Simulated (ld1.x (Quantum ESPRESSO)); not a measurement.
# Pseudopotential generation for tungsten: PAW, PBEsol

Do these settings give a usable potential? It is generated, then checked for transferability, scattering, ghosts and hardness.

Method: ld1.x (Quantum ESPRESSO) 7.5, PBEsol, scalar-relativistic.

**1. The atom and the settings**

Typed settings, in words:

- element: tungsten (W, Z = 74)
- type: PAW
- frozen core: [Kr] 4d10 4f14
- valence charge: 14
- reference configuration: 5s2 5p6 5d4 6s2 6p0
- partial waves: 5s (bound): rcut 1.35, rcutus 1.65 bohr; 6s (bound): rcut 1.35, rcutus 1.65 bohr; 5p (bound): rcut 1.70, rcutus 2.30 bohr; 6p (bound, empty): rcut 1.70, rcutus 2.30 bohr; 5d (bound): rcut 1.75, rcutus 1.90 bohr; 5d channel at 3.2 Ry: rcut 1.75, rcutus 1.90 bohr
- local potential: all-electron potential smoothed inside 1.60 bohr (lloc = -1)
- core correction: not asked for
- augmentation charge: BESSEL, radius 1.50 bohr

The outer shells as boxes (Hund's rule for the drawing; the calculation is spin-unpolarised):

```
[Kr] core
4d [↑↓][↑↓][↑↓][↑↓][↑↓]
4f [↑↓][↑↓][↑↓][↑↓][↑↓][↑↓][↑↓]
5s [↑↓]
5p [↑↓][↑↓][↑↓]
5d [↑ ][↑ ][↑ ][↑ ][  ]
6s [↑↓]
6p [  ][  ][  ]
```

**2. Generating the potential**

File W.in:

```
 &input
   title='W', zed=74., rel=1, dft='PBESOL', iswitch=3,
   config='[Xe] 4f14 5d4 6s2 6p0',
   nld=3, rlderiv=2.50, eminld=-8.0, emaxld=5.0, deld=0.04
 /
 &inputp
   pseudotype=3, lpaw=.true., tm=.true., lloc=-1, rcloc=1.60,
   nlcc=.false.,
   which_augfun='BESSEL', rmatch_augfun=1.50,
   file_pseudopw='W.UPF', file_wfcaegen='ae.wfc', file_wfcncgen='nc.wfc', file_beta='beta', file_chi='chi', file_wfcusgen='us.wfc'
 /
6
5S  1  0   2.00   0.00  1.35  1.65  0.0
6S  2  0   2.00   0.00  1.35  1.65  0.0
5P  2  1   6.00   0.00  1.70  2.30  0.0
6P  3  1   0.00   0.00  1.70  2.30  0.0
5D  3  2   4.00   0.00  1.75  1.90  0.0
5D  3  2   0.00   3.20  1.75  1.90  0.0
 &test
   configts(1)='5s2 5p6 5d4 6s2 6p0'
 /
```

Started as:

```bash
$ ld1.x < W.in > W.out
```

Output in W.out (without the banner and most projector matrices):

```text
     Program LD1 v.7.5
     --------------------------- All-electron run ----------------------------

     W
     scalar relativistic calculation

     atomic number is 74.00
     dft =PBESOL   lsd =0 sic =0 latt =0  beta=0.20 tr2=1.0E-14
     Exchange-correlation= PBESOL
                           (   1   4  10   8   0   0   0)
     mesh =1273 r(mesh) =  99.08072 a.u. xmin = -7.00 dx = 0.01250
     1 Ry =  13.60569312 eV, c = 137.03599908

     n l     nl                  e(Ry)          e(Ha)          e(eV)
     1 0     1S 1( 2.00)     -5106.1401     -2553.0700    -69472.5750
     2 0     2S 1( 2.00)      -881.3270      -440.6635    -11991.0646
     2 1     2P 1( 6.00)      -770.7920      -385.3960    -10487.1593
     3 0     3S 1( 2.00)      -202.9587      -101.4793     -2761.3933
     3 1     3P 1( 6.00)      -170.2322       -85.1161     -2316.1277
     4 0     4S 1( 2.00)       -41.8458       -20.9229      -569.3409
     4 1     4P 1( 6.00)       -31.1112       -15.5556      -423.2890
     3 2     3D 1(10.00)      -132.5923       -66.2962     -1804.0105
     5 0     5S 1( 2.00)        -5.8143        -2.9071       -79.1074
     5 1     5P 1( 6.00)        -3.1767        -1.5883       -43.2212
     4 2     4D 1(10.00)       -17.5123        -8.7561      -238.2667
     4 3     4F 1(14.00)        -2.4430        -1.2215       -33.2382
     5 2     5D 1( 4.00)        -0.3316        -0.1658        -4.5117
     6 0     6S 1( 2.00)        -0.4223        -0.2112        -5.7458
     6 1     6P 1( 0.00)        -0.0979        -0.0489        -1.3315

     final scf error:  2.3E-15 reached in  33 iterations

     Etot =  -32275.537659 Ry,  -16137.768830 Ha, -439131.060773 eV

     Ekin =   35567.121355 Ry,   17783.560677 Ha,  483915.338422 eV
     Encl =  -79818.466412 Ry,  -39909.233206 Ha,-1085985.559547 eV
     Eh   =   12611.683664 Ry,    6305.841832 Ha,  171590.697692 eV
     Exc  =    -635.876266 Ry,    -317.938133 Ha,   -8651.537340 eV

     normalization and overlap integrals

     s(1S/1S) =  1.000000  <r> =   0.0183  <r2> =    0.0005  r(max) =   0.0115
     s(2S/2S) =  1.000000  <r> =   0.0776  <r2> =    0.0071  r(max) =   0.0653
     s(2P/2P) =  1.000000  <r> =   0.0694  <r2> =    0.0059  r(max) =   0.0541
     s(3S/3S) =  1.000000  <r> =   0.2011  <r2> =    0.0462  r(max) =   0.1842
     s(3P/3P) =  1.000000  <r> =   0.2014  <r2> =    0.0470  r(max) =   0.1842
     s(4S/4S) =  1.000000  <r> =   0.4496  <r2> =    0.2282  r(max) =   0.4204
     s(4P/4P) =  1.000000  <r> =   0.4781  <r2> =    0.2601  r(max) =   0.4419
     s(3D/3D) =  1.000000  <r> =   0.1824  <r2> =    0.0390  r(max) =   0.1490
     s(5S/5S) =  1.000000  <r> =   1.0667  <r2> =    1.2791  r(max) =   0.9593
     s(5P/5P) =  1.000000  <r> =   1.2493  <r2> =    1.7719  r(max) =   1.0870
     s(4D/4D) =  1.000000  <r> =   0.5115  <r2> =    0.3032  r(max) =   0.4531
     s(4F/4F) =  1.000000  <r> =   0.6078  <r2> =    0.4646  r(max) =   0.4310
     s(5D/5D) =  1.000000  <r> =   2.0716  <r2> =    5.2601  r(max) =   1.4858
     s(6S/6S) =  1.000000  <r> =   3.1621  <r2> =   11.4190  r(max) =   2.6404
     s(6P/6P) =  1.000000  <r> =   4.7859  <r2> =   27.0086  r(max) =   3.7004

     ------------------------ End of All-electron run ------------------------

     --------------------- Generating PAW atomic setup --------------------

      Generating local potential from pseudized AE potential:
      Matching radius rcloc =   1.6000

      Local pseudo, rcloc= 1.601 Estimated cut-off energy=     9.81 Ry

      Computing core charge for PAW:

       r > 0.85 : true rho core
       r < 0.85 : rho core = a sin(br)/r    a=  37.16  b=   3.13

      Integrated core pseudo-charge :  13.91
      Wfc-us  5S rcutus= 1.642  Estimated cut-off energy=    20.30 Ry
      Wfc-us  6S rcutus= 1.642  Estimated cut-off energy=    40.38 Ry
      Wfc-us  5P rcutus= 2.273  Estimated cut-off energy=    16.98 Ry
      Wfc-us  6P rcutus= 2.273  Estimated cut-off energy=    31.80 Ry
      Wfc-us  5D rcutus= 1.908  Estimated cut-off energy=    31.22 Ry
      Wfc-us  5D rcutus= 1.908  Estimated cut-off energy=    53.14 Ry

     Required augmentation: BESSEL   radius:    1.500000
     Suggested rho cutoff for augmentation:  43.87 Ry

     Estimated PAW energy = -749.914538 Ryd

     The PAW screened D coefficients
    11.74457     4.89531     0.00000     0.00000     0.00000     0.00000
     4.89531     1.93396     0.00000     0.00000     0.00000     0.00000
     0.00000     0.00000    -0.78466     1.43795     0.00000     0.00000
     0.00000     0.00000     1.43795     1.01718     0.00000     0.00000
     0.00000     0.00000     0.00000     0.00000     0.20935     0.37232
     0.00000     0.00000     0.00000     0.00000     0.37232     0.20079

     The PAW descreened D coefficients (US)
     3.79721     1.13406     0.00000     0.00000     0.00000     0.00000
     1.13406     0.21469     0.00000     0.00000     0.00000     0.00000
     0.00000     0.00000     5.94860    -1.31954     0.00000     0.00000
     0.00000     0.00000    -1.31954    -2.31500     0.00000     0.00000
     0.00000     0.00000     0.00000     0.00000     0.60913     0.07667
     0.00000     0.00000     0.00000     0.00000     0.07667    -0.97923

     ------------------- End of pseudopotential generation -------------------

     [... the all-electron block is printed once more ...]


     Computing logarithmic derivative in   2.49604
     Message from routine run_pseudo:
     Warning: convergence not achieved
     Computing logarithmic derivative in   2.49604
     Computing the partial wave expansion
     R is outside the sphere for l=    0 j= 0.00
     R is outside the sphere for l=    0 j= 0.00
     R is outside the sphere for l=    1 j= 0.00
     R is outside the sphere for l=    1 j= 0.00
     R is outside the sphere for l=    2 j= 0.00
     R is outside the sphere for l=    2 j= 0.00

     ---------------------- Testing the pseudopotential ----------------------

     W
     scalar relativistic calculation

     atomic number is 74.00   valence charge is 14.00
     dft = SLA  PW   PSX  PSC   lsd =0 sic =0 latt =0  beta=0.20 tr2=1.0E-14
     mesh =1273 r(mesh) =  99.08072 xmin = -7.00 dx = 0.01250

     n l     nl             e AE (Ry)        e PS (Ry)    De AE-PS (Ry)
     1 0     5S   1( 2.00)       -5.81428       -5.81416       -0.00012
     2 1     5P   1( 6.00)       -3.17670       -3.17662       -0.00007
     3 2     5D   1( 4.00)       -0.33160       -0.33159       -0.00001
     2 0     6S   1( 2.00)       -0.42231       -0.42226       -0.00005
     3 1     6P   1( 0.00)       -0.09787       -0.09786       -0.00000

     eps = 7.4E-13  iter =201

     Etot =  -32275.537659 Ry,  -16137.768830 Ha, -439131.060773 eV
     Etotps =  -749.914234 Ry,    -374.957117 Ha,  -10203.102937 eV

     Ekin =     257.031342 Ry,     128.515671 Ha,    3497.089568 eV
     Encl =    -478.608223 Ry,    -239.304111 Ha,   -6511.796602 eV
     Ehrt =     107.538139 Ry,      53.769069 Ha,    1463.130912 eV
     Ecxc =    -635.875492 Ry,    -317.937746 Ha,   -8651.526815 eV

     ---------------------- End of pseudopotential test ----------------------
```

Run time: 4.8 s. Hardware: 1 thread of Neoverse-V1, shared host. This counts the later configuration tests of the new file too.

Partial waves on a coarse radial grid (AE all-electron, PS pseudo):

```tsv
r (bohr)	6s AE	6s PS	6p AE	6p PS
0.115	-0.0888	-0.1786	0.0627	0.0248
0.230	0.0122	-0.3374	-0.0019	0.0952
0.345	0.1864	-0.4595	-0.1142	0.1994
0.460	0.0926	-0.5339	-0.0846	0.3204
0.575	-0.0935	-0.5566	0.0136	0.4386
0.690	-0.2366	-0.5302	0.1092	0.5354
0.805	-0.2978	-0.4631	0.1729	0.5958
0.920	-0.2848	-0.3667	0.2000	0.6114
1.035	-0.2196	-0.2532	0.1961	0.5807
1.150	-0.1238	-0.1333	0.1692	0.5090
1.265	-0.0146	-0.0148	0.1271	0.4071
1.380	0.0962	0.0976	0.0760	0.2884
1.495	0.2010	0.2015	0.0205	0.1667
1.610	0.2955	0.2955	-0.0359	0.0532
1.725	0.3778	0.3778	-0.0912	-0.0448
1.840	0.4472	0.4472	-0.1437	-0.1245
1.955	0.5040	0.5040	-0.1928	-0.1872
2.070	0.5491	0.5491	-0.2379	-0.2371
2.185	0.5835	0.5835	-0.2788	-0.2788
2.300	0.6085	0.6085	-0.3156	-0.3156
2.415	0.6251	0.6251	-0.3483	-0.3483
2.530	0.6345	0.6345	-0.3770	-0.3770
2.645	0.6377	0.6377	-0.4020	-0.4020
2.760	0.6356	0.6356	-0.4235	-0.4235
2.875	0.6291	0.6291	-0.4417	-0.4417
2.990	0.6190	0.6190	-0.4568	-0.4568
```

**3. Transferability test**

File W.test.in:

```
 &input
   title='W', zed=74., rel=1, dft='PBESOL', iswitch=2,
   config='[Xe] 4f14 5d4 6s2 6p0'
 /
 &test
   file_pseudo='W.UPF', nconf=8,
   configts(1)='5s2 5p6 5d4 6s2 6p0',
   configts(2)='5s2 5p6 5d4 6s1 6p0',
   configts(3)='5s2 5p6 5d4 6s0 6p0',
   configts(4)='5s2 5p6 5d3 6s0 6p0',
   configts(5)='5s2 5p6 5d4 6s0 6p1',
   configts(6)='5s2 5p6 5d4 6s0 6p2',
   configts(7)='5s1 5p6 5d4 6s2 6p0',
   configts(8)='5s2 5p6 5d4 6s1.5 6p0'
 /
```

Started as:

```bash
$ ld1.x < W.test.in > W.test.out
```

W.test.out, the pseudopotential blocks, each with the warnings that came before it:

```text
     ---------------------- Testing the pseudopotential ----------------------

     W
     scalar relativistic calculation

     atomic number is 74.00   valence charge is 14.00
     dft =SLA  PW   PSX  PSC   lsd =0 sic =0 latt =0  beta=0.20 tr2=1.0E-14
     mesh =1273 r(mesh) =  99.08072 xmin = -7.00 dx = 0.01250

     n l     nl             e AE (Ry)        e PS (Ry)    De AE-PS (Ry)
     1 0     5S   1( 2.00)       -5.81428       -5.81416       -0.00012
     2 1     5P   1( 6.00)       -3.17670       -3.17662       -0.00007
     3 2     5D   1( 4.00)       -0.33160       -0.33159       -0.00001
     2 0     6S   1( 2.00)       -0.42231       -0.42226       -0.00005
     3 1     6P   1( 0.00)       -0.09787       -0.09786       -0.00000

     eps = 3.3E-15  iter = 34

     Etot =  -32275.537659 Ry,  -16137.768830 Ha, -439131.060774 eV
     Etotps =  -749.914234 Ry,    -374.957117 Ha,  -10203.102936 eV

     Ekin =     257.031342 Ry,     128.515671 Ha,    3497.089568 eV
     Encl =    -478.608223 Ry,    -239.304111 Ha,   -6511.796602 eV
     Ehrt =     107.538139 Ry,      53.769069 Ha,    1463.130912 eV
     Ecxc =    -635.875492 Ry,    -317.937746 Ha,   -8651.526815 eV

     ---------------------- End of pseudopotential test ----------------------

     ---------------------- Testing the pseudopotential ----------------------

     W
     [...]
     n l     nl             e AE (Ry)        e PS (Ry)    De AE-PS (Ry)
     1 0     5S   1( 2.00)       -6.36615       -6.36735        0.00120
     2 1     5P   1( 6.00)       -3.73018       -3.73083        0.00064
     3 2     5D   1( 4.00)       -0.86540       -0.86562        0.00021
     2 0     6S   1( 1.00)       -0.89848       -0.89835       -0.00013
     3 1     6P   1( 0.00)       -0.49824       -0.49831        0.00006

     eps = 4.3E-15  iter = 39

     Etot =  -32274.881712 Ry,  -16137.440856 Ha, -439122.136149 eV
     Etotps =  -749.258155 Ry,    -374.629078 Ha,  -10194.176532 eV
     dEtot_ae =       0.655948 Ry
     dEtot_ps =       0.656079 Ry,   Delta E=      -0.000131 Ry

     [...]
     ---------------------- End of pseudopotential test ----------------------

     ---------------------- Testing the pseudopotential ----------------------

     W
     [...]
     n l     nl             e AE (Ry)        e PS (Ry)    De AE-PS (Ry)
     1 0     5S   1( 2.00)       -6.99639       -6.99866        0.00227
     2 1     5P   1( 6.00)       -4.36014       -4.36131        0.00117
     3 2     5D   1( 4.00)       -1.46302       -1.46339        0.00038
     2 0     6S   1( 0.00)       -1.41469       -1.41425       -0.00044
     3 1     6P   1( 0.00)       -0.94600       -0.94638        0.00039

     eps = 8.5E-15  iter = 39

     Etot =  -32273.728137 Ry,  -16136.864069 Ha, -439106.440969 eV
     Etotps =  -748.104490 Ry,    -374.052245 Ha,  -10178.480116 eV
     dEtot_ae =       1.809522 Ry
     dEtot_ps =       1.809744 Ry,   Delta E=      -0.000222 Ry

     [...]
     ---------------------- End of pseudopotential test ----------------------

     ---------------------- Testing the pseudopotential ----------------------

     W
     [...]
     n l     nl             e AE (Ry)        e PS (Ry)    De AE-PS (Ry)
     1 0     5S   1( 2.00)       -7.93830       -7.93665       -0.00165
     2 1     5P   1( 6.00)       -5.28153       -5.28075       -0.00078
     3 2     5D   1( 3.00)       -2.28777       -2.28711       -0.00066
     2 0     6S   1( 0.00)       -2.07446       -2.07394       -0.00051
     3 1     6P   1( 0.00)       -1.51670       -1.52083        0.00413

     eps = 9.4E-15  iter = 54

     Etot =  -32271.861003 Ry,  -16135.930502 Ha, -439081.037319 eV
     Etotps =  -746.237142 Ry,    -373.118571 Ha,  -10153.073553 eV
     dEtot_ae =       3.676656 Ry
     dEtot_ps =       3.677092 Ry,   Delta E=      -0.000436 Ry

     [...]
     ---------------------- End of pseudopotential test ----------------------

     Warning: convergence not achieved
     ---------------------- Testing the pseudopotential ----------------------

     W
     [...]
     n l     nl             e AE (Ry)        e PS (Ry)    De AE-PS (Ry)
     1 0     5S   1( 2.00)       -6.47666       -6.47846        0.00180
     2 1     5P   1( 6.00)       -3.83982       -3.84023        0.00041
     3 2     5D   1( 4.00)       -0.95881       -0.95862       -0.00019
     2 0     6S   1( 0.00)       -0.96567       -0.96510       -0.00057
     3 1     6P   1( 1.00)       -0.55585       -0.55578       -0.00007

     eps = 4.5E-12  iter =201

     Etot =  -32274.476703 Ry,  -16137.238351 Ha, -439116.625725 eV
     Etotps =  -748.853413 Ry,    -374.426707 Ha,  -10188.669737 eV
     dEtot_ae =       1.060957 Ry
     dEtot_ps =       1.060821 Ry,   Delta E=       0.000136 Ry

     [...]
     ---------------------- End of pseudopotential test ----------------------

     ---------------------- Testing the pseudopotential ----------------------

     W
     [...]
     n l     nl             e AE (Ry)        e PS (Ry)    De AE-PS (Ry)
     1 0     5S   1( 2.00)       -6.04018       -6.04223        0.00205
     2 1     5P   1( 6.00)       -3.40245       -3.40308        0.00064
     3 2     5D   1( 4.00)       -0.52764       -0.52761       -0.00003
     2 0     6S   1( 0.00)       -0.56339       -0.56292       -0.00047
     3 1     6P   1( 2.00)       -0.20261       -0.20253       -0.00007

     eps = 1.0E-15  iter = 60

     Etot =  -32274.851296 Ry,  -16137.425648 Ha, -439121.722328 eV
     Etotps =  -749.228063 Ry,    -374.614032 Ha,  -10193.767105 eV
     dEtot_ae =       0.686363 Ry
     dEtot_ps =       0.686171 Ry,   Delta E=       0.000192 Ry

     [...]
     ---------------------- End of pseudopotential test ----------------------
```

2 tests gave no usable energy difference (5s1 5p6 5d4 6s2 6p0; 5s2 5p6 5d4 6s1.5 6p0); the test run stopped with "negative rho".

Excitation and ionisation energies from 5s2 5p6 5d4 6s2 6p0, with the error of the potential. A star marks tests that logged a warning.

| valence configuration | charge | ΔE all-electron (eV) | error AE − PS (meV) |
| --- | --- | --- | --- |
| 5s2 5p6 5d4 6s1 6p0 | +1 | 8.925 | -1.8 |
| 5s2 5p6 5d4 6s0 6p0 | +2 | 24.620 | -3.0 |
| 5s2 5p6 5d3 6s0 6p0 | +3 | 50.023 | -5.9 |
| 5s2 5p6 5d4 6s0 6p1 * | +1 | 14.435 | +1.9 |
| 5s2 5p6 5d4 6s0 6p2 | 0 | 9.338 | +2.6 |

**4. Scattering by logarithmic derivatives**

Taken from the files of the generation run. The phase is arctan(r·u′/u) with u = r·R, unwrapped, with energies in Ry. A pole is an energy at which the radial function vanishes at the test radius. The pseudo phase is shifted by a multiple of π to meet the all-electron one at the reference energy. Levels narrower than the energy grid can be missing from the poles. Left out: s, p, where the overlap operator is not positive , so their phases aren't trusted. The last column is the largest difference on the grid between −1 and +1 Ry.

```tsv
channel	radius (bohr)	reference (Ry)	poles AE	poles PS	window around the reference with phases within 0.05 rad (Ry)	largest difference near zero (rad)
d	2.50	-0.33	0.46	0.46	the whole range	0.000
```

Phases (rad) along the scan:

```tsv
E (Ry)	d AE	d PS
-8.00	1.427	1.427
-7.52	1.422	1.422
-7.04	1.417	1.417
-6.56	1.411	1.411
-6.08	1.404	1.405
-5.60	1.397	1.397
-5.12	1.388	1.388
-4.64	1.378	1.378
-4.16	1.366	1.366
-3.68	1.351	1.351
-3.20	1.331	1.331
-2.72	1.306	1.306
-2.24	1.268	1.268
-1.76	1.207	1.207
-1.28	1.081	1.082
-0.80	0.664	0.664
-0.32	-0.906	-0.906
0.16	-1.458	-1.458
0.64	-1.617	-1.617
1.12	-1.707	-1.707
1.60	-1.785	-1.785
2.08	-1.877	-1.876
2.56	-2.015	-2.014
3.04	-2.289	-2.289
3.52	-2.958	-2.957
4.00	-3.844	-3.843
4.48	-4.254	-4.253
4.96	-4.431	-4.429
```

**5. Plane-wave convergence, by spherical Bessel functions**

This step uses the generator's waves and projectors in a separate script. Basis: spherical Bessel functions vanishing at 20 bohr, q² up to the cutoff; potential fixed at the reference.

No cutoffs are read. The overlap operator is not positive in s, p (lowest eigenvalue -0.321), so the test is not defined there. The ghost test is not conclusive.

**6. Results**

| quantity | value |
| --- | --- |
| cutoffs | not determined |
| bound ghosts | not determined |
| largest test error (AE − PS) | -5.9 meV, for 5s2 5p6 5d3 6s0 6p0 (2 tests unsolved) |
| largest phase difference near zero energy, channels read | 0.000 rad |
| lowest eigenvalue of the overlap (Bessel basis) | -0.321 (p) |

**Reading.** The overlap operator is not positive definite in s, p, so a plane-wave run would break down once the basis is large enough. The worst unpolarised test, 5s2 5p6 5d3 6s0 6p0, is off by 5.9 meV on 50.0 eV; by total energies transferability rates as good where solved. The test run broke off, so later configurations gave nothing; the verdict rests on few tests. No cutoffs are read. Ghosts could not be judged. Near zero energy the phases of the channels with partial waves that could be evaluated agree within 0.001 rad. All of this concerns the isolated atom, not yet a solid.
